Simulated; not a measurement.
# Na3N: the cost of one run

Method: DFT PBE, scalar-relativistic, plane waves, PAW.

### 1 The starting structure

It takes space group P6/mmm (No. 191, hexagonal). Conventional cell: a = 4.613 Å, b = 4.613 Å, c = 3.496 Å, α = 90.00°, β = 90.00°, γ = 120.00°. Na (site symmetry mmm) has 4 Na at 2.31 Å and 4 N at 2.89 Å as nearest neighbours. Around N (site symmetry 6/mmm) lie 12 Na at 2.89 Å.

Coordinates:

```
CELL_PARAMETERS angstrom
4.61270 0.00000 0.00000
-2.30635 3.99472 0.00000
0.00000 0.00000 3.49620
ATOMIC_POSITIONS crystal
Na 0.50000 0.00000 0.50000
Na 0.00000 0.50000 0.50000
Na 0.50000 0.50000 0.50000
N 0.00000 0.00000 0.00000
```

Recipe of the guess: random cell by space group and Wyckoff sites (P6/mmm, No. 191). The dimensions are guesses.

### 2 The guess as it stands, on a coarse mesh

input.yaml reads:

```yaml
crystal:
  lattice:
    - [4.61270295, 0.0, 0.0]
    - [-2.30635147, 3.99471793, 0.0]
    - [0.0, 0.0, 3.4961969]
  atoms:
    - { symbol: Na, position: [0.5, 0.0, 0.5] }
    - { symbol: Na, position: [0.0, 0.5, 0.5] }
    - { symbol: Na, position: [0.5, 0.5, 0.5] }
    - { symbol: "N", position: [0.0, 0.0, 0.0] }
basis:
  ecutwfc: 420
kpoints:
  mp_grid: { grid: [6, 6, 6] }
hamiltonian:
  xc: pbe
scf:
  occupations: { method: gaussian, width: 0.1 }
  lower_state_search: "off"
output:
  forces: true
  stress: true
  eigenvalues: true
```

Command:

```
dft run input.yaml --threads 1 --pin off --max-ram 2048MiB --backend cpu --events-out ev --progress --plain --runs-dir out
```

**Question.** How long does this run take on 1 thread of Arm Neoverse V1, shared host, and how much memory does it need?

About 2 s, with a peak of 0.3 GiB.
